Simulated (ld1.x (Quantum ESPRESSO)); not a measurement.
# A TM potential for S, from input to tests

Aim: build the potential from the settings below, then test how well it stands in for the atom: other configurations, scattering, ghost states and the plane-wave cutoff that it needs.

The numbers are computed with ld1.x (Quantum ESPRESSO) 7.5 (PBEsol, scalar-relativistic, spin-unpolarised reference atom).

## 1. The atom and the settings

The settings as typed:

| Quantity | Value |
| --- | --- |
| element | sulfur (S, Z = 16) |
| type | norm-conserving Troullier–Martins (Kleinman–Bylander form) |
| frozen core | [Ne] |
| valence charge | 6 |
| reference configuration | 3s2 3p4 |
| partial waves | 3s (bound): rc 1.15 bohr; 3p (bound): rc 1.35 bohr; 3d channel at 0.25 Ry: rc 1.10 bohr |
| local potential | the d channel |
| core correction | not asked for |

## 2. Generating the potential

Contents of S.in:

```
 &input
   title='S', zed=16., rel=1, dft='PBESOL', iswitch=3,
   config='[Ne] 3s2 3p4 3d-2',
   nld=3, rlderiv=1.50, eminld=-3.0, emaxld=5.0, deld=0.02
 /
 &inputp
   pseudotype=2, tm=.true., lloc=2,
   nlcc=.false.,
   file_pseudopw='S.UPF', file_wfcaegen='ae.wfc', file_wfcncgen='nc.wfc', file_beta='beta', file_chi='chi'
 /
3
3S  1  0   2.00   0.00  1.15  1.15  0.0
3P  2  1   4.00   0.00  1.35  1.35  0.0
3D  3  2  -2.00   0.25  1.10  1.10  0.0
 &test
   configts(1)='3s2 3p4'
 /
```

Started as:

```bash
ld1.x < S.in > S.out
```

Output in S.out (without the banner and most projector matrices):

```text
     Program LD1 v.7.5
     --------------------------- All-electron run ----------------------------

     S
     scalar relativistic calculation

     atomic number is 16.00
     dft =PBESOL   lsd =0 sic =0 latt =0  beta=0.20 tr2=1.0E-14
     Exchange-correlation= PBESOL
                           (   1   4  10   8   0   0   0)
     mesh =1151 r(mesh) =  99.72449 a.u. xmin = -7.00 dx = 0.01250
     1 Ry =  13.60569312 eV, c = 137.03599908

     n l     nl                  e(Ry)          e(Ha)          e(eV)
     1 0     1S 1( 2.00)      -176.5249       -88.2625     -2401.7438
     2 0     2S 1( 2.00)       -15.5260        -7.7630      -211.2416
     2 1     2P 1( 6.00)       -11.4892        -5.7446      -156.3181
     3 0     3S 1( 2.00)        -1.2637        -0.6319       -17.1941
     3 1     3P 1( 4.00)        -0.5129        -0.2564        -6.9783

     final scf error:  7.7E-15 reached in  23 iterations

     Etot =    -796.812305 Ry,    -398.406152 Ha,  -10841.183695 eV

     Ekin =     799.688449 Ry,     399.844224 Ha,   10880.315627 eV
     Encl =   -1901.229872 Ry,    -950.614936 Ha,  -25867.550195 eV
     Eh   =     354.340508 Ry,     177.170254 Ha,    4821.048206 eV
     Exc  =     -49.611389 Ry,     -24.805694 Ha,    -674.997333 eV

     normalization and overlap integrals

     s(1S/1S) =  1.000000  <r> =   0.0970  <r2> =    0.0127  r(max) =   0.0633
     s(2S/2S) =  1.000000  <r> =   0.4797  <r2> =    0.2739  r(max) =   0.3877
     s(2P/2P) =  1.000000  <r> =   0.4429  <r2> =    0.2454  r(max) =   0.3254
     s(3S/3S) =  1.000000  <r> =   1.6958  <r2> =    3.3492  r(max) =   1.4048
     s(3P/3P) =  1.000000  <r> =   2.0704  <r2> =    5.1661  r(max) =   1.6119

     ------------------------ End of All-electron run ------------------------

     --------------------- Generating NC pseudopotential ---------------------

      Generating local pot.: lloc=2, matching radius rcloc =   1.1000

      Wfc   3S  rcut= 1.136  Using Troullier-Martins method

      Wfc   3P  rcut= 1.353  Using Troullier-Martins method

     ------------------- End of pseudopotential generation -------------------

     [... the all-electron block is printed once more ...]


     Computing logarithmic derivative in   1.50483
     Computing logarithmic derivative in   1.50483
     Computing the partial wave expansion
     R is outside the sphere for l=    0 j= 0.00
     R is outside the sphere for l=    1 j= 0.00
       no projector for channel:   2

     ---------------------- Testing the pseudopotential ----------------------

     S
     scalar relativistic calculation

     atomic number is 16.00   valence charge is  6.00
     dft =PBESOL   lsd =0 sic =0 latt =0  beta=0.20 tr2=1.0E-14
     mesh =1151 r(mesh) =  99.72449 xmin = -7.00 dx = 0.01250

     n l     nl             e AE (Ry)        e PS (Ry)    De AE-PS (Ry)
     1 0     3S   1( 2.00)       -1.26374       -1.26374       -0.00000
     2 1     3P   1( 4.00)       -0.51289       -0.51289       -0.00000

     eps = 9.5E-15  iter = 76

     Etot =    -796.812305 Ry,    -398.406152 Ha,  -10841.183695 eV
     Etotps =   -20.122323 Ry,     -10.061161 Ha,    -273.778146 eV

     Ekin =       7.215779 Ry,       3.607889 Ha,      98.175668 eV
     Encl =     -45.138974 Ry,     -22.569487 Ha,    -614.147030 eV
     Ehrt =      16.776318 Ry,       8.388159 Ha,     228.253439 eV
     Ecxc =      -4.090226 Ry,      -2.045113 Ha,     -55.650361 eV
     Epseu=       5.114781 Ry,       2.557390 Ha,      69.590139 eV

     ---------------------- End of pseudopotential test ----------------------
```

Wall time 1.7 s (1 thread of Neoverse-V2, shared host). (Generation and the later configuration tests together.)

All-electron and pseudo partial waves u(r) = r·R(r), from the program's wave files:

| r (bohr) | 3p AE | 3p PS | 3s AE | 3s PS |
| --- | --- | --- | --- | --- |
| 0.068 | -0.0956 | 0.0038 | 0.1986 | 0.0364 |
| 0.135 | -0.2269 | 0.0150 | -0.0231 | 0.0720 |
| 0.202 | -0.3089 | 0.0331 | -0.2491 | 0.1069 |
| 0.270 | -0.3306 | 0.0581 | -0.3793 | 0.1414 |
| 0.338 | -0.3016 | 0.0889 | -0.4062 | 0.1750 |
| 0.405 | -0.2386 | 0.1243 | -0.3557 | 0.2075 |
| 0.473 | -0.1532 | 0.1642 | -0.2539 | 0.2407 |
| 0.540 | -0.0582 | 0.2066 | -0.1260 | 0.2751 |
| 0.608 | 0.0417 | 0.2520 | 0.0148 | 0.3134 |
| 0.675 | 0.1383 | 0.2982 | 0.1529 | 0.3567 |
| 0.742 | 0.2300 | 0.3453 | 0.2830 | 0.4073 |
| 0.810 | 0.3157 | 0.3935 | 0.4026 | 0.4669 |
| 0.878 | 0.3931 | 0.4417 | 0.5073 | 0.5338 |
| 0.945 | 0.4609 | 0.4885 | 0.5952 | 0.6029 |
| 1.013 | 0.5209 | 0.5344 | 0.6691 | 0.6702 |
| 1.080 | 0.5715 | 0.5770 | 0.7274 | 0.7274 |
| 1.148 | 0.6145 | 0.6161 | 0.7727 | 0.7727 |
| 1.215 | 0.6492 | 0.6494 | 0.8049 | 0.8049 |
| 1.283 | 0.6770 | 0.6771 | 0.8263 | 0.8263 |
| 1.350 | 0.6980 | 0.6980 | 0.8377 | 0.8377 |
| 1.418 | 0.7132 | 0.7132 | 0.8408 | 0.8408 |
| 1.485 | 0.7230 | 0.7230 | 0.8367 | 0.8367 |
| 1.553 | 0.7283 | 0.7283 | 0.8265 | 0.8265 |
| 1.620 | 0.7293 | 0.7293 | 0.8114 | 0.8114 |
| 1.688 | 0.7268 | 0.7268 | 0.7922 | 0.7922 |
| 1.755 | 0.7213 | 0.7213 | 0.7700 | 0.7700 |

## 3. Configuration tests

Contents of S.test.in:

```
 &input
   title='S', zed=16., rel=1, dft='PBESOL', iswitch=2,
   config='[Ne] 3s2 3p4 3d-2'
 /
 &test
   file_pseudo='S.UPF', nconf=8,
   configts(1)='3s2 3p4',
   configts(2)='3s2 3p3',
   configts(3)='3s2 3p2',
   configts(4)='3s2 3p1',
   configts(5)='3s2 3p3.5',
   configts(6)='3s1 3p5',
   configts(7)='3s1 3p4',
   configts(8)='3s0 3p6'
 /
```

Started as:

```bash
ld1.x < S.test.in > S.test.out
```

S.test.out, the pseudopotential blocks, each with the warnings that came before it:

```text
     ---------------------- Testing the pseudopotential ----------------------

     S
     scalar relativistic calculation

     atomic number is 16.00   valence charge is  6.00
     dft =PBESOL   lsd =0 sic =0 latt =0  beta=0.20 tr2=1.0E-14
     mesh =1151 r(mesh) =  99.72449 xmin = -7.00 dx = 0.01250

     n l     nl             e AE (Ry)        e PS (Ry)    De AE-PS (Ry)
     1 0     3S   1( 2.00)       -1.26374       -1.26374       -0.00000
     2 1     3P   1( 4.00)       -0.51289       -0.51289       -0.00000

     eps = 9.2E-15  iter =148

     Etot =    -796.812305 Ry,    -398.406152 Ha,  -10841.183695 eV
     Etotps =   -20.122323 Ry,     -10.061161 Ha,    -273.778146 eV

     Ekin =       7.215779 Ry,       3.607889 Ha,      98.175668 eV
     Encl =     -45.138974 Ry,     -22.569487 Ha,    -614.147030 eV
     Ehrt =      16.776318 Ry,       8.388159 Ha,     228.253439 eV
     Ecxc =      -4.090226 Ry,      -2.045113 Ha,     -55.650361 eV
     Epseu=       5.114781 Ry,       2.557390 Ha,      69.590139 eV

     ---------------------- End of pseudopotential test ----------------------

     Warning: convergence not achieved
     ---------------------- Testing the pseudopotential ----------------------

     S
     scalar relativistic calculation

     atomic number is 16.00   valence charge is  6.00
     dft =PBESOL   lsd =0 sic =0 latt =0  beta=0.20 tr2=1.0E-14
     mesh =1151 r(mesh) =  99.72449 xmin = -7.00 dx = 0.01250

     n l     nl             e AE (Ry)        e PS (Ry)    De AE-PS (Ry)
     1 0     3S   1( 2.00)       -2.02549       -2.02516       -0.00033
     2 1     3P   1( 3.00)       -1.23152       -1.23173        0.00020

     eps = 2.9E-14  iter =201

     Etot =    -795.949928 Ry,    -397.974964 Ha,  -10829.450459 eV
     Etotps =   -19.259809 Ry,      -9.629904 Ha,    -262.043046 eV
     dEtot_ae =       0.862377 Ry
     dEtot_ps =       0.862514 Ry,   Delta E=      -0.000137 Ry

     Ekin =       6.621182 Ry,       3.310591 Ha,      90.085766 eV
     Encl =     -39.881363 Ry,     -19.940681 Ha,    -542.613581 eV
     Ehrt =      12.558150 Ry,       6.279075 Ha,     170.862340 eV
     Ecxc =      -3.477971 Ry,      -1.738985 Ha,     -47.320202 eV
     Epseu=       4.920193 Ry,       2.460096 Ha,      66.942630 eV

     ---------------------- End of pseudopotential test ----------------------

     Warning: convergence not achieved
     ---------------------- Testing the pseudopotential ----------------------

     S
     scalar relativistic calculation

     atomic number is 16.00   valence charge is  6.00
     dft =PBESOL   lsd =0 sic =0 latt =0  beta=0.20 tr2=1.0E-14
     mesh =1151 r(mesh) =  99.72449 xmin = -7.00 dx = 0.01250

     n l     nl             e AE (Ry)        e PS (Ry)    De AE-PS (Ry)
     1 0     3S   1( 2.00)       -2.88994       -2.88874       -0.00120
     2 1     3P   1( 2.00)       -2.05324       -2.05407        0.00084

     eps = 1.7E-12  iter =201

     Etot =    -794.315237 Ry,    -397.157619 Ha,  -10807.209364 eV
     Etotps =   -17.624545 Ry,      -8.812272 Ha,    -239.794146 eV
     dEtot_ae =       2.497067 Ry
     dEtot_ps =       2.497778 Ry,   Delta E=      -0.000711 Ry

     Ekin =       5.658877 Ry,       2.829438 Ha,      76.992942 eV
     Encl =     -33.550087 Ry,     -16.775043 Ha,    -456.472185 eV
     Ehrt =       8.567954 Ry,       4.283977 Ha,     116.572947 eV
     Ecxc =      -2.778764 Ry,      -1.389382 Ha,     -37.807012 eV
     Epseu=       4.477476 Ry,       2.238738 Ha,      60.919163 eV

     ---------------------- End of pseudopotential test ----------------------

     Warning: convergence not achieved
     Warning: n=1, l=0 expected 0 nodes, found 1
     ---------------------- Testing the pseudopotential ----------------------

     S
     scalar relativistic calculation

     atomic number is 16.00   valence charge is  6.00
     dft =PBESOL   lsd =0 sic =0 latt =0  beta=0.20 tr2=1.0E-14
     mesh =1151 r(mesh) =  99.72449 xmin = -7.00 dx = 0.01250

     n l     nl             e AE (Ry)        e PS (Ry)    De AE-PS (Ry)
     1 0     3S   1( 2.00)       -3.83436       -3.83157       -0.00279
     2 1     3P   1( 1.00)       -2.95719       -2.95927        0.00208

     eps = 4.2E-13  iter =201

     Etot =    -791.816308 Ry,    -395.908154 Ha,  -10773.209701 eV
     Etotps =   -15.123999 Ry,      -7.562000 Ha,    -205.772492 eV
     dEtot_ae =       4.995996 Ry
     dEtot_ps =       4.998323 Ry,   Delta E=      -0.002327 Ry

     Ekin =       4.358705 Ry,       2.179353 Ha,      59.303206 eV
     Encl =     -26.214581 Ry,     -13.107290 Ha,    -356.667541 eV
     Ehrt =       5.103478 Ry,       2.551739 Ha,      69.436361 eV
     Ecxc =      -2.034776 Ry,      -1.017388 Ha,     -27.684542 eV
     Epseu=       3.663174 Ry,       1.831587 Ha,      49.840023 eV

     ---------------------- End of pseudopotential test ----------------------

     ---------------------- Testing the pseudopotential ----------------------

     S
     scalar relativistic calculation

     atomic number is 16.00   valence charge is  6.00
     dft =PBESOL   lsd =0 sic =0 latt =0  beta=0.20 tr2=1.0E-14
     mesh =1151 r(mesh) =  99.72449 xmin = -7.00 dx = 0.01250

     n l     nl             e AE (Ry)        e PS (Ry)    De AE-PS (Ry)
     1 0     3S   1( 2.00)       -1.62982       -1.62971       -0.00011
     2 1     3P   1( 3.50)       -0.85756       -0.85762        0.00006

     eps = 7.8E-15  iter = 54

     Etot =    -796.471035 Ry,    -398.235518 Ha,  -10836.540485 eV
     Etotps =   -19.781017 Ry,      -9.890508 Ha,    -269.134441 eV
     dEtot_ae =       0.341270 Ry
     dEtot_ps =       0.341306 Ry,   Delta E=      -0.000036 Ry

     Ekin =       6.965479 Ry,       3.482739 Ha,      94.770165 eV
     Encl =     -42.653035 Ry,     -21.326518 Ha,    -580.324107 eV
     Ehrt =      14.662544 Ry,       7.331272 Ha,     199.494072 eV
     Ecxc =      -3.798153 Ry,      -1.899077 Ha,     -51.676507 eV
     Epseu=       5.042149 Ry,       2.521075 Ha,      68.601936 eV

     ---------------------- End of pseudopotential test ----------------------

     ---------------------- Testing the pseudopotential ----------------------

     S
     scalar relativistic calculation

     atomic number is 16.00   valence charge is  6.00
     dft =PBESOL   lsd =0 sic =0 latt =0  beta=0.20 tr2=1.0E-14
     mesh =1151 r(mesh) =  99.72449 xmin = -7.00 dx = 0.01250

     n l     nl             e AE (Ry)        e PS (Ry)    De AE-PS (Ry)
     1 0     3S   1( 1.00)       -1.31351       -1.31218       -0.00132
     2 1     3P   1( 5.00)       -0.55342       -0.55307       -0.00035

     eps = 7.9E-15  iter =127

     Etot =    -796.056770 Ry,    -398.028385 Ha,  -10830.904127 eV
     Etotps =   -19.367211 Ry,      -9.683606 Ha,    -263.504335 eV
     dEtot_ae =       0.755534 Ry
     dEtot_ps =       0.755111 Ry,   Delta E=       0.000423 Ry

     Ekin =       7.981826 Ry,       3.990913 Ha,     108.598280 eV
     Encl =     -44.399241 Ry,     -22.199621 Ha,    -604.082451 eV
     Ehrt =      16.503291 Ry,       8.251646 Ha,     224.538715 eV
     Ecxc =      -4.025997 Ry,      -2.012999 Ha,     -54.776485 eV
     Epseu=       4.572910 Ry,       2.286455 Ha,      62.217607 eV

     ---------------------- End of pseudopotential test ----------------------

     ---------------------- Testing the pseudopotential ----------------------

     S
     scalar relativistic calculation

     atomic number is 16.00   valence charge is  6.00
     dft =PBESOL   lsd =0 sic =0 latt =0  beta=0.20 tr2=1.0E-14
     mesh =1151 r(mesh) =  99.72449 xmin = -7.00 dx = 0.01250

     n l     nl             e AE (Ry)        e PS (Ry)    De AE-PS (Ry)
     1 0     3S   1( 1.00)       -2.07407       -2.07160       -0.00246
     2 1     3P   1( 4.00)       -1.27364       -1.27282       -0.00082

     eps = 8.0E-15  iter = 68

     Etot =    -795.152700 Ry,    -397.576350 Ha,  -10818.603624 eV
     Etotps =   -18.463654 Ry,      -9.231827 Ha,    -251.210813 eV
     dEtot_ae =       1.659605 Ry
     dEtot_ps =       1.658668 Ry,   Delta E=       0.000936 Ry

     Ekin =       7.429693 Ry,       3.714847 Ha,     101.086126 eV
     Encl =     -39.220676 Ry,     -19.610338 Ha,    -533.624481 eV
     Ehrt =      12.325406 Ry,       6.162703 Ha,     167.695695 eV
     Ecxc =      -3.414038 Ry,      -1.707019 Ha,     -46.450350 eV
     Epseu=       4.415960 Ry,       2.207980 Ha,      60.082198 eV

     ---------------------- End of pseudopotential test ----------------------

     ---------------------- Testing the pseudopotential ----------------------

     S
     scalar relativistic calculation

     atomic number is 16.00   valence charge is  6.00
     dft =PBESOL   lsd =0 sic =0 latt =0  beta=0.20 tr2=1.0E-14
     mesh =1151 r(mesh) =  99.72449 xmin = -7.00 dx = 0.01250

     n l     nl             e AE (Ry)        e PS (Ry)    De AE-PS (Ry)
     1 0     3S   1( 0.00)       -1.35969       -1.35720       -0.00249
     2 1     3P   1( 6.00)       -0.59120       -0.59075       -0.00045

     eps = 6.7E-16  iter = 11

     Etot =    -795.292426 Ry,    -397.646213 Ha,  -10820.504693 eV
     Etotps =   -18.604568 Ry,      -9.302284 Ha,    -253.128043 eV
     dEtot_ae =       1.519879 Ry
     dEtot_ps =       1.517755 Ry,   Delta E=       0.002124 Ry

     Ekin =       8.797401 Ry,       4.398700 Ha,     119.694737 eV
     Encl =     -43.584670 Ry,     -21.792335 Ha,    -592.999639 eV
     Ehrt =      16.256938 Ry,       8.128469 Ha,     221.186906 eV
     Ecxc =      -3.972754 Ry,      -1.986377 Ha,     -54.052065 eV
     Epseu=       3.898516 Ry,       1.949258 Ha,      53.042018 eV

     ---------------------- End of pseudopotential test ----------------------
```

The tests as a table, with energies relative to 3s2 3p4. A star marks tests that logged a warning.

```tsv
valence configuration	charge	ΔE all-electron (eV)	error AE − PS (meV)
3s2 3p3 *	+1	11.733	-1.9
3s2 3p2 *	+2	33.974	-9.7
3s2 3p1 *	+3	67.974	-32
3s2 3p3.5	+0.5	4.643	-0.5
3s1 3p5	0	10.280	+5.8
3s1 3p4	+1	22.580	+13
3s0 3p6	0	20.679	+29
```

## 4. Scattering by logarithmic derivatives

Taken from the files of the generation run. The phase is arctan(r·u′/u) with u = r·R, unwrapped, with energies in Ry. A pole is an energy at which the radial function vanishes at the test radius. The pseudo phase is shifted by a multiple of π to meet the all-electron one at the reference energy. Levels narrower than the energy grid can be missing from the poles. The last column is the largest difference on the grid between −1 and +1 Ry.

| channel | radius (bohr) | reference (Ry) | poles AE | poles PS | window around the reference with phases within 0.05 rad (Ry) | largest difference near zero (rad) |
| --- | --- | --- | --- | --- | --- | --- |
| s | 1.50 | -1.26 | 4.55 | -1.83 | above -1.7 | 0.024 |
| p | 1.50 | -0.51 | none | 4.32 | below 3.4 | 0.018 |
| d | 1.50 | 0.25 | none | none | the whole range | 0.000 |

Phases (rad) along the scan:

```
E (Ry)    s AE    s PS    p AE    p PS
 -3.00   0.825   3.927   1.060   1.053
 -2.52   0.656   3.743   0.992   0.986
 -2.04   0.402   3.434   0.899   0.894
 -1.56   0.041   0.056   0.766   0.762
 -1.08  -0.373  -0.371   0.567   0.565
 -0.60  -0.725  -0.711   0.270   0.270
 -0.12  -0.970  -0.949  -0.126  -0.128
  0.36  -1.134  -1.111  -0.529  -0.539
  0.84  -1.246  -1.222  -0.839  -0.857
  1.32  -1.327  -1.303  -1.048  -1.073
  1.80  -1.387  -1.364  -1.189  -1.219
  2.28  -1.434  -1.412  -1.287  -1.322
  2.76  -1.472  -1.450  -1.359  -1.399
  3.24  -1.504  -1.482  -1.413  -1.461
  3.72  -1.531  -1.510  -1.457  -1.513
  4.20  -1.555  -1.533  -1.493  -1.559
  4.68  -1.577  -1.554  -1.523  -1.604
```

## 5. Cutoff and ghost test in a Bessel basis

A separate test, outside the generator: the pseudo-atom's Hamiltonian at the reference potential is diagonalised in spherical Bessel functions j_l(qr) that vanish at 20 bohr, with q² up to the cutoff.

All-electron valence levels (Ry): 3s -1.2637, 3p -0.5129. The lowest levels of each channel (Ry) by cutoff; the last column sums, over occupied levels, occupation times the distance from the level at 400 Ry. A positive value at high cutoff is not a bound level.

| cutoff (Ry) | s #1 | s #2 | p #1 | d #1 | f #1 | Σ f·Δε (mRy) |
| --- | --- | --- | --- | --- | --- | --- |
| 8 | -1.1536 | -0.0178 | -0.4940 | 0.0714 | 0.1175 | 295.9 |
| 12 | -1.2033 | -0.0194 | -0.5108 | 0.0713 | 0.1175 | 129.1 |
| 21 | -1.2538 | -0.0208 | -0.5119 | 0.0712 | 0.1175 | 24.0 |
| 30 | -1.2631 | -0.0209 | -0.5123 | 0.0712 | 0.1175 | 3.7 |
| 40 | -1.2659 | -0.1632 | -0.5123 | 0.0711 | 0.1175 | 6.5 |
| 55 | -1.4354 | -1.2574 | -0.5127 | 0.0711 | 0.1175 | 13.6 |
| 60 | -1.6028 | -1.2607 | -0.5127 | 0.0711 | 0.1175 | 6.7 |
| 70 | -1.7805 | -1.2614 | -0.5128 | 0.0711 | 0.1175 | 5.0 |
| 90 | -1.8452 | -1.2618 | -0.5128 | 0.0711 | 0.1175 | 4.0 |
| 120 | -1.8471 | -1.2633 | -0.5129 | 0.0711 | 0.1175 | 0.9 |
| 160 | -1.8487 | -1.2635 | -0.5129 | 0.0711 | 0.1175 | 0.5 |
| 400 | -1.8492 | -1.2637 | -0.5129 | 0.0711 | 0.1175 | 0.0 |

The sum stays within 10 mRy from 60 Ry and within 1 mRy from 120 Ry. The sum leaves out empty levels, which can need more. Ghost test: ghost state, bound below the all-electron valence or empty levels of the same l: s at -25.2 eV.

## 6. What came out

```
                                                quantity                                                 value
               cutoffs for 10 and 1 mRy, occupied levels                                      60 Ry and 120 Ry
                                            bound ghosts                                        s at -25.16 eV
                            largest test error (AE − PS)  -32 meV, for 3s2 3p1 (one of 3 tests with a warning)
largest phase difference near zero energy, channels read                                             0.024 rad
```

What this shows: A bound ghost (s) makes it unfit for use: electrons can fall into a state that the atom doesn't have. The worst unpolarised test, 3s2 3p1, is off by 32 meV on 68.0 eV; by total energies transferability rates as fair. That test lies far up in energy; among those under 40 eV, nearer to bonding, the largest error is 29 meV. The potential is of middling hardness: the looser tolerance needs 60 Ry. The slowest occupied level is 3s: taken alone it needs 110 Ry to come within 1 mRy, against 25 Ry for 3p. Near zero energy the phases of the channels with partial waves agree within 0.024 rad. All of this concerns the isolated atom, not yet a solid.
